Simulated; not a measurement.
**C7H8 (cycloheptatriene) at CAM-B3LYP/6-31G(d) (spherical functions)**

Aim: the electronic atomisation energy of C7H8 (cycloheptatriene) at CAM-B3LYP/6-31G* (spherical functions), from 3 runs. 

The results are computed with an electronic-structure code.

23 further runs of the same task are left out: 23 set aside as unsound or not needed. Runs told in other sessions of the task aren't counted.

## Step 1: Starting point

C7H8 has 15 atoms, charge 0, and is taken as a singlet. SMILES: `C1=CC=CCC=C1`. Geometry: relaxed at PBE0-D4/def2-TZVP.

Bond lengths: C1–C2 1.357 Å, C2–C3 1.436 Å, C3–C4 1.343 Å, C4–C5 1.495 Å, C5–C6 1.495 Å, C1–C7 1.436 Å, C6–C7 1.343 Å, C1–H8 1.086 Å, C2–H9 1.086 Å, C3–H10 1.087 Å, C4–H11 1.086 Å, C5–H12 1.090 Å, C5–H13 1.097 Å, C6–H14 1.086 Å, C7–H15 1.087 Å. Some angles: C1–C2–C3 125.5°, C2–C1–C7 125.5°, C2–C3–C4 124.9°, C3–C4–C5 121.3°, C4–C5–C6 106.8°, C5–C6–C7 121.3°, C1–C7–C6 124.9°, C1–C2–H9 117.2°, C3–C2–H9 116.7°, C2–C1–H8 117.2°.

## Step 2: A single-point energy at CAM-B3LYP/6-31G(d) (spherical functions)

run.yaml reads:

```yaml
crystal:
  periodic: [false, false, false]
  atoms:
    - {symbol: C, position_ang: [-0.835120, -0.078770, 1.392580]}
    - {symbol: C, position_ang: [0.472550, -0.428390, 1.495360]}
    - {symbol: C, position_ang: [1.333660, -0.768530, 0.397280]}
    - {symbol: C, position_ang: [1.245670, -0.249970, -0.838600]}
    - {symbol: C, position_ang: [0.327950, 0.892080, -1.137990]}
    - {symbol: C, position_ang: [-1.067850, 0.368570, -1.020440]}
    - {symbol: C, position_ang: [-1.580730, 0.010660, 0.168220]}
    - {symbol: H, position_ang: [-1.400940, 0.004360, 2.316380]}
    - {symbol: H, position_ang: [0.863310, -0.601020, 2.494350]}
    - {symbol: H, position_ang: [2.093760, -1.520590, 0.591580]}
    - {symbol: H, position_ang: [1.859820, -0.655060, -1.636960]}
    - {symbol: H, position_ang: [0.516290, 1.305270, -2.128780]}
    - {symbol: H, position_ang: [0.482450, 1.687460, -0.398080]}
    - {symbol: H, position_ang: [-1.678030, 0.290820, -1.915020]}
    - {symbol: H, position_ang: [-2.632790, -0.256880, 0.220090]}
basis:
  gaussian:
    orbitals: 6-31G_st_-spherical.json
hamiltonian:
  xc: {name: CAM-B3LYP}
accuracy: high
output: {orbitals: {seedname: orbitals}}
```

The basis set 6-31G* is read from a file made from the Basis Set Exchange's data (not shown).

Command:

```console
$ dft run run.yaml --threads 1 --pin off --max-ram 3480MiB --events-out events.jsonl --progress --plain --runs-dir runs
```

What it wrote:

```text
Warning: RAYON_NUM_THREADS=1 ignored (pool sized by the plan → 1); use --threads N
Functional definition: CAM-B3LYP
  name "CAM-B3LYP"
  parameter alpha = 0.19
  parameter beta = 0.46
  parameter omega = 0.33/bohr
  parameter ac = 0.81
  exchange = (1 - alpha - beta)*b88_x + beta*b88_x_sr(omega) + alpha*exact_x + beta*exact_x_lr(omega)
  correlation = (1 - ac)*vwn5_c + ac*lyp_c
2919 factors; integrals over basis functions are off by at most 3.1e-9 eV
508 factors; integrals over basis functions are off by at most 2.1e-9 eV
mean field evaluation 1: about -7378.3922 eV, gradient 4.2e1 eV
mean field evaluation 2: about -7380.2437 eV, gradient 3.4e1 eV
mean field evaluation 4: about -7383.0539 eV, gradient 6.6e-1 eV
mean field evaluation 8: about -7383.3614 eV, gradient 3.0e-1 eV
mean field evaluation 16: about -7383.3616 eV, gradient 4.7e-5 eV
mean field -7383.36160618 eV, -271.3335344048 hartree, gradient 2.8e-8 eV, S^2 0.000000; 0 other end points of the search recorded, 0 dependent functions left out
reference -7383.36162572 eV, -271.3335351230 hartree; 25, 25 occupied and 89, 89 virtual orbitals, 2919 factors
Total energy: -7383.36162572 eV, -271.3335351230 hartree
```

Run time: 32 s. Hardware: 1 thread of Arm Neoverse N1, shared host; peak memory 0.59 GiB.

## Step 3: The C atom at the same level

run.yaml reads:

```yaml
crystal:
  periodic: [false, false, false]
  atoms:
    - {symbol: C, position_ang: [0.000000, 0.000000, 0.000000]}
basis:
  gaussian:
    orbitals: 6-31G_st_-spherical.json
magnetization:
  spin_polarized: true
  initial_magnetization: 2
hamiltonian:
  xc: {name: CAM-B3LYP}
accuracy: high
```

The basis set 6-31G* is read from a file made from the Basis Set Exchange's data (not shown).

Command:

```console
$ dft run run.yaml --threads 1 --pin off --max-ram 3480MiB --events-out events.jsonl --progress --plain --runs-dir runs
```

What it wrote:

```text
Warning: RAYON_NUM_THREADS=1 ignored (pool sized by the plan → 1); use --threads N
[... 8 set-up lines as earlier in the session ...]
96 factors; integrals over basis functions are off by at most 1.1e-9 eV
60 factors; integrals over basis functions are off by at most 1.0e-9 eV
mean field evaluation 1: about -1029.1279 eV, gradient 3.2e0 eV
mean field evaluation 2: about -1029.1840 eV, gradient 5.7e-1 eV
mean field evaluation 4: about -1029.1863 eV, gradient 1.2e-1 eV
mean field evaluation 8: about -1029.1864 eV, gradient 1.8e-5 eV
mean field -1029.18642889 eV, -37.8219036542 hartree, gradient 2.0e-8 eV, S^2 2.001862; 0 other end points of the search recorded, 0 dependent functions left out
reference -1029.18643746 eV, -37.8219039690 hartree; 4, 2 occupied and 10, 12 virtual orbitals, 96 factors
Total energy: -1029.18643746 eV, -37.8219039690 hartree
```

It took 0.6 s on 1 thread of Arm Neoverse N1, shared host.

## Step 4: The H atom at the same level

run.yaml reads:

```yaml
crystal:
  periodic: [false, false, false]
  atoms:
    - {symbol: H, position_ang: [0.000000, 0.000000, 0.000000]}
basis:
  gaussian:
    orbitals: "6-31G*"
magnetization:
  spin_polarized: true
  initial_magnetization: 1
hamiltonian:
  xc: {name: CAM-B3LYP}
accuracy: high
```

Command:

```console
$ dft run run.yaml --threads 1 --pin off --max-ram 3480MiB --events-out events.jsonl --progress --plain --runs-dir runs
```

What it wrote:

```text
Warning: RAYON_NUM_THREADS=1 ignored (pool sized by the plan → 1); use --threads N
[... 8 set-up lines as earlier in the session ...]
3 factors; integrals over basis functions are off by at most 5.4e-10 eV
3 factors; integrals over basis functions are off by at most 7.4e-10 eV
mean field evaluation 1: about -13.5153 eV, gradient 6.7e-1 eV
mean field evaluation 2: about -13.5194 eV, gradient 9.5e-2 eV
mean field evaluation 4: about -13.5193 eV, gradient 1.1e-4 eV
mean field evaluation 8: about -13.5193 eV, gradient 2.3e-10 eV
mean field -13.51934691 eV, -0.4968268353 hartree, gradient 1.6e-9 eV, S^2 0.750000; 0 other end points of the search recorded, 0 dependent functions left out
reference -13.51935546 eV, -0.4968271494 hartree; 1, 0 occupied and 1, 2 virtual orbitals, 3 factors
Total energy: -13.51935546 eV, -0.4968271494 hartree
```

It took 0.24 s on 1 thread of Arm Neoverse N1, shared host.

## Step 5: Results

Level: CAM-B3LYP/6-31G* (spherical functions).

| quantity | value |
| --- | --- |
| molecule: total energy | -271.33354 Eh |
| molecule: HOMO energy | -7.26 eV |
| molecule: LUMO energy | 0.67 eV |
| molecule: HOMO–LUMO gap | 7.93 eV |
| C atom: total energy | -37.82190 Eh |
| C atom: ⟨S²⟩ | 2.002 |
| H atom: total energy | -0.49683 Eh |
| H atom: ⟨S²⟩ | 0.750 |
| electronic atomisation energy | 70.902 eV |

Taking the molecule apart into free atoms costs 70.90 eV (1635 kcal/mol), before zero-point energy and without spin-orbit coupling.
